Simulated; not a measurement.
**The pair CH₂O···FH₃Si: a pair, distance and angle**

A grid of calculations on the pair CH₂O···FH₃Si, to see where the energy is lowest and how it rises around there.

Program: an electronic-structure code. Level of theory: RKS PBE-D4/def2-SVPD. These are calculated values, not measurements.

**1. The system as given**

9 atoms, charge 0, spin multiplicity 1.

Atoms are counted from 1 here; the program's logs count them from 0.

Bond lengths: C1–O2 1.215 Å, C1–H3 1.125 Å, C1–H4 1.122 Å, Si5–F6 1.667 Å, Si5–H7 1.502 Å, Si5–H8 1.495 Å, Si5–H9 1.495 Å. Angles: O2–C1–H3 121.4°, O2–C1–H4 121.6°, H3–C1–H4 117.0°, F6–Si5–H7 105.2°, F6–Si5–H8 108.9°, F6–Si5–H9 108.8°, H7–Si5–H8 110.3°, H7–Si5–H9 110.3°, H8–Si5–H9 113.1°.

As a file:

```
C    -0.1097   -0.2369   -2.0285
O     0.1711    0.7306   -1.3496
H    -0.1287   -0.1798   -3.1514
H    -0.3621   -1.2271   -1.5641
Si    0.1039    0.2453    1.6251
F    -0.3305   -1.1894    0.8955
H     0.0562   -0.0336    3.1002
H    -0.8970    1.2953    1.2634
H     1.4967    0.5956    1.2094
```

This geometry comes from a loose relaxation at PBE in a small basis, which is not shown.

**2. The minimum at this level**

Contents of input.yaml:

```yaml
crystal:
  periodic: [false, false, false]
  atoms:
    - { symbol: C, position_ang: [-0.109679, -0.236875, -2.028469] }
    - { symbol: O, position_ang: [0.171073, 0.730564, -1.349569] }
    - { symbol: H, position_ang: [-0.128655, -0.179788, -3.151367] }
    - { symbol: H, position_ang: [-0.362065, -1.227108, -1.564057] }
    - { symbol: Si, position_ang: [0.103894, 0.245319, 1.625107] }
    - { symbol: F, position_ang: [-0.330474, -1.189444, 0.895475] }
    - { symbol: H, position_ang: [0.056243, -0.033642, 3.100195] }
    - { symbol: H, position_ang: [-0.896994, 1.29532, 1.263372] }
    - { symbol: H, position_ang: [1.496657, 0.595554, 1.209413] }
basis:
  gaussian: { orbitals: def2-SVPD }
hamiltonian:
  xc: pbe
  dispersion: d4
output:
  forces: true
relax:
  f_tol: 0.003
  max_steps: 120
```

On the command line:

```bash
$ dft run input.yaml --threads 1 --pin off --max-ram 2560MiB --backend cpu --events-out ev --progress --plain --runs-dir out
```

Log:

```text
Warning: RAYON_NUM_THREADS=1 ignored (pool sized by the plan → 1); use --threads N
The last accepted step is kept in <dir> (removed where the run ends without a failure and the disk answers)
Engine: dft, x86_64-unknown-linux-gnu
Functional definition: PBE
  parameter kappa = 0.804
  parameter beta = 0.06672455060314922
  exchange = pbe_x(kappa = kappa, mu = beta*pi^2/3)
  correlation = pbe_c(beta = beta)
1087 factors; their error is unknown
mean field evaluation 1: about -13738.2138 eV, gradient 5.3e1 eV
mean field evaluation 2: about -13713.7436 eV, gradient 1.2e2 eV
mean field evaluation 4: about -13743.3058 eV, gradient 1.1e1 eV
mean field evaluation 8: about -13743.5067 eV, gradient 1.2e-1 eV
mean field evaluation 16: about -13743.4638 eV, gradient 3.7e-5 eV
mean field -13743.46375950 eV, -505.0629775074 hartree, gradient 3.7e-5 eV, S^2 0.000000; 0 other end points of the search recorded, 0 dependent functions left out
the calculation of the forces begins
reference -13743.46380601 eV, -505.0629792164 hartree; 21, 21 occupied and 109, 109 virtual orbitals, 1087 factors
relax step   1: F+E_penalty+E_count = -13743.58940707 eV  Δ(F+E_penalty+E_count) = +0.000e0 eV  max|allowed force component| = 1.100e-2 eV/Å  Δτ_max = 0.0000 Å  (26 SCF iters, accepted)
these checks for a lower state are left out or cut short: starts, cluster_reference, orbital_swaps, neighbouring_geometries, increment
1087 factors; their error is unknown
mean field -13743.46369186 eV, -505.0629750217 hartree, gradient 1.8e-5 eV, S^2 0.000000; 0 other end points of the search recorded, 0 dependent functions left out
the calculation of the forces begins
reference -13743.46373836 eV, -505.0629767306 hartree; 21, 21 occupied and 109, 109 virtual orbitals, 1087 factors
relax step   2: F+E_penalty+E_count = -13743.58939876 eV  Δ(F+E_penalty+E_count) = +8.312e-6 eV  max|allowed force component| = 2.608e-2 eV/Å  Δτ_max = 0.0039 Å  (31 SCF iters, rejected (line search))
these checks for a lower state are left out or cut short: starts, cluster_reference, orbital_swaps, neighbouring_geometries, increment
1087 factors; their error is unknown
mean field -13743.46374371 eV, -505.0629769270 hartree, gradient 1.7e-5 eV, S^2 0.000000; 0 other end points of the search recorded, 0 dependent functions left out
the calculation of the forces begins
reference -13743.46379021 eV, -505.0629786360 hartree; 21, 21 occupied and 109, 109 virtual orbitals, 1087 factors
relax step   3: F+E_penalty+E_count = -13743.58941742 eV  Δ(F+E_penalty+E_count) = -1.035e-5 eV  max|allowed force component| = 8.598e-3 eV/Å  Δτ_max = 0.0019 Å  (23 SCF iters, accepted)
these checks for a lower state are left out or cut short: starts, cluster_reference, orbital_swaps, neighbouring_geometries, increment
1087 factors; their error is unknown
mean field evaluation 32: about -13743.4637 eV, gradient 1.3e-1 eV
mean field -13743.46373205 eV, -505.0629764987 hartree, gradient 1.3e-5 eV, S^2 0.000000; 0 other end points of the search recorded, 0 dependent functions left out
the calculation of the forces begins
reference -13743.46377856 eV, -505.0629782076 hartree; 21, 21 occupied and 109, 109 virtual orbitals, 1087 factors
relax step   4: F+E_penalty+E_count = -13743.58942185 eV  Δ(F+E_penalty+E_count) = -4.433e-6 eV  max|allowed force component| = 7.479e-3 eV/Å  Δτ_max = 0.0017 Å  (22 SCF iters, accepted)
these checks for a lower state are left out or cut short: starts, cluster_reference, orbital_swaps, neighbouring_geometries, increment
1087 factors; their error is unknown
mean field -13743.46374210 eV, -505.0629768678 hartree, gradient 2.4e-5 eV, S^2 0.000000; 0 other end points of the search recorded, 0 dependent functions left out
the calculation of the forces begins
reference -13743.46378860 eV, -505.0629785768 hartree; 21, 21 occupied and 109, 109 virtual orbitals, 1087 factors
relax step   5: F+E_penalty+E_count = -13743.58942435 eV  Δ(F+E_penalty+E_count) = -2.501e-6 eV  max|allowed force component| = 6.115e-3 eV/Å  Δτ_max = 0.0010 Å  (21 SCF iters, accepted)
these checks for a lower state are left out or cut short: starts, cluster_reference, orbital_swaps, neighbouring_geometries, increment
1087 factors; their error is unknown
mean field -13743.46378249 eV, -505.0629783523 hartree, gradient 1.8e-5 eV, S^2 0.000000; 0 other end points of the search recorded, 0 dependent functions left out
the calculation of the forces begins
reference -13743.46382900 eV, -505.0629800614 hartree; 21, 21 occupied and 109, 109 virtual orbitals, 1087 factors
relax step   6: F+E_penalty+E_count = -13743.58943858 eV  Δ(F+E_penalty+E_count) = -1.423e-5 eV  max|allowed force component| = 1.038e-3 eV/Å  Δτ_max = 0.0070 Å  (30 SCF iters, accepted)
these checks for a lower state are left out or cut short: starts, cluster_reference, orbital_swaps, neighbouring_geometries, increment
1087 factors; their error is unknown
mean field -13743.46380733 eV, -505.0629792648 hartree, gradient 1.8e-5 eV, S^2 0.000000; 0 other end points of the search recorded, 0 dependent functions left out
the calculation of the forces begins
reference -13743.46385384 eV, -505.0629809741 hartree; 21, 21 occupied and 109, 109 virtual orbitals, 1087 factors
relax step   7: F+E_penalty+E_count = -13743.58944387 eV  Δ(F+E_penalty+E_count) = -5.286e-6 eV  max|allowed force component| = 5.329e-3 eV/Å  Δτ_max = 0.0081 Å  (30 SCF iters, accepted)
these checks for a lower state are left out or cut short: starts, cluster_reference, orbital_swaps, neighbouring_geometries, increment
1087 factors; their error is unknown
mean field -13743.46380015 eV, -505.0629790013 hartree, gradient 1.5e-5 eV, S^2 0.000000; 0 other end points of the search recorded, 0 dependent functions left out
the calculation of the forces begins
reference -13743.46384666 eV, -505.0629807105 hartree; 21, 21 occupied and 109, 109 virtual orbitals, 1087 factors
relax step   8: F+E_penalty+E_count = -13743.58944236 eV  Δ(F+E_penalty+E_count) = +1.506e-6 eV  max|allowed force component| = 6.848e-3 eV/Å  Δτ_max = 0.0019 Å  (22 SCF iters, rejected (line search))
these checks for a lower state are left out or cut short: starts, cluster_reference, orbital_swaps, neighbouring_geometries, increment
1087 factors; their error is unknown
mean field evaluation 64: about -13743.4638 eV, gradient 7.1e-2 eV
mean field -13743.46380147 eV, -505.0629790498 hartree, gradient 1.7e-5 eV, S^2 0.000000; 0 other end points of the search recorded, 0 dependent functions left out
the calculation of the forces begins
reference -13743.46384798 eV, -505.0629807590 hartree; 21, 21 occupied and 109, 109 virtual orbitals, 1087 factors
relax step   9: F+E_penalty+E_count = -13743.58944527 eV  Δ(F+E_penalty+E_count) = -1.400e-6 eV  max|allowed force component| = 8.640e-4 eV/Å  Δτ_max = 0.0009 Å  (21 SCF iters, accepted)
1087 factors; their error is unknown
mean field -13743.46380147 eV, -505.0629790498 hartree, gradient 1.7e-5 eV, S^2 0.000000; 1 other end points of the search recorded, 0 dependent functions left out
the calculation of the forces begins
reference -13743.46384798 eV, -505.0629807590 hartree; 21, 21 occupied and 109, 109 virtual orbitals, 1087 factors
Total energy: -13743.58949178 eV, -505.0675980833 hartree
Atom 0 at    -0.110958    -0.236279    -2.028064 Å, force     0.000297     0.000426     0.000131 eV/Å
Atom 1 at     0.178696     0.729931    -1.351213 Å, force    -0.000192    -0.000450     0.000011 eV/Å
Atom 2 at    -0.120392    -0.183425    -3.151437 Å, force    -0.000093    -0.000287     0.000173 eV/Å
Atom 3 at    -0.380890    -1.220810    -1.561324 Å, force    -0.000126     0.000287    -0.000275 eV/Å
Atom 4 at     0.104790     0.244652     1.625420 Å, force    -0.000375    -0.000864    -0.000451 eV/Å
Atom 5 at    -0.323240    -1.191757     0.894058 Å, force     0.000334     0.000674     0.000242 eV/Å
Atom 6 at     0.057153    -0.034811     3.100371 Å, force    -0.000050     0.000061     0.000271 eV/Å
Atom 7 at    -0.900727     1.289824     1.262516 Å, force     0.000071     0.000032    -0.000050 eV/Å
Atom 8 at     1.495569     0.602575     1.209773 Å, force     0.000134     0.000121    -0.000051 eV/Å
Dipole moment:    -0.024401    -0.070086    -0.235945 e Å
```

Run time: 29 s. Hardware: 1 thread of Intel Xeon Platinum 8375C at 2.90GHz (Ice Lake), shared host; peak memory 0.16 GiB.

Step by step:

```csv
step,energy from step 1 (eV),largest force component (eV/Å)
1,0.0000,0.0110
2,0.0000,0.0261
3,0.0000,0.0086
4,0.0000,0.0075
5,0.0000,0.0061
6,0.0000,0.0010
7,0.0000,0.0053
8,0.0000,0.0068
9,0.0000,0.0009
```

Distances of close pairs at the start and the end, largest changes first:

```csv
bond,before (Å),after (Å),change (Å)
Si5–F6,1.667,1.668,+0.001
C1–H3,1.125,1.125,+0.000
Si5–H7,1.502,1.502,-0.000
Si5–H9,1.495,1.495,-0.000
C1–H4,1.122,1.123,+0.000
C1–O2,1.215,1.215,-0.000
Si5–H8,1.495,1.495,+0.000
```

**3. Reference: SiH₃F by itself, as typed**

Contents of input.yaml:

```yaml
crystal:
  periodic: [false, false, false]
  atoms:
    - { symbol: Si, position_ang: [0.10479, 0.244652, 1.62542] }
    - { symbol: F, position_ang: [-0.32324, -1.191757, 0.894058] }
    - { symbol: H, position_ang: [0.057153, -0.034811, 3.100371] }
    - { symbol: H, position_ang: [-0.900727, 1.289824, 1.262516] }
    - { symbol: H, position_ang: [1.495569, 0.602575, 1.209773] }
basis:
  gaussian: { orbitals: def2-SVPD }
hamiltonian:
  xc: pbe
  dispersion: d4
output:
  forces: true
```

On the command line:

```bash
$ dft run input.yaml --threads 1 --pin off --max-ram 2560MiB --backend cpu --events-out ev --progress --plain --runs-dir out
```

Log:

```text
Warning: RAYON_NUM_THREADS=1 ignored (pool sized by the plan → 1); use --threads N
Engine: dft, x86_64-unknown-linux-gnu
Functional definition: PBE
  parameter kappa = 0.804
  parameter beta = 0.06672455060314922
  exchange = pbe_x(kappa = kappa, mu = beta*pi^2/3)
  correlation = pbe_c(beta = beta)
605 factors; their error is unknown
mean field evaluation 1: about -10631.3694 eV, gradient 3.3e1 eV
mean field evaluation 2: about -10623.8863 eV, gradient 7.8e1 eV
mean field evaluation 4: about -10633.2094 eV, gradient 1.0e0 eV
mean field evaluation 8: about -10633.1962 eV, gradient 6.7e-2 eV
mean field -10633.19625077 eV, -390.7627547765 hartree, gradient 4.2e-5 eV, S^2 0.000000; 0 other end points of the search recorded, 0 dependent functions left out
the calculation of the forces begins
reference -10633.19628948 eV, -390.7627561992 hartree; 13, 13 occupied and 58, 58 virtual orbitals, 605 factors
Total energy: -10633.24310103 eV, -390.7644764917 hartree
Atom 0 at     0.104790     0.244652     1.625420 Å, force    -0.101402    -0.377049     0.299275 eV/Å
Atom 1 at    -0.323240    -1.191757     0.894058 Å, force     0.070132     0.248245    -0.045327 eV/Å
Atom 2 at     0.057153    -0.034811     3.100371 Å, force     0.022639     0.081963    -0.034778 eV/Å
Atom 3 at    -0.900727     1.289824     1.262516 Å, force     0.007454     0.022467    -0.109613 eV/Å
Atom 4 at     1.495569     0.602575     1.209773 Å, force     0.001178     0.024374    -0.109557 eV/Å
Dipole moment:     0.090463     0.305831     0.125916 e Å
```

It took 0.95 s on 1 thread of Intel Xeon Platinum 8375C at 2.90GHz (Ice Lake), shared host; peak memory 0.098 GiB.

(Part 1 of 2 ends here.)
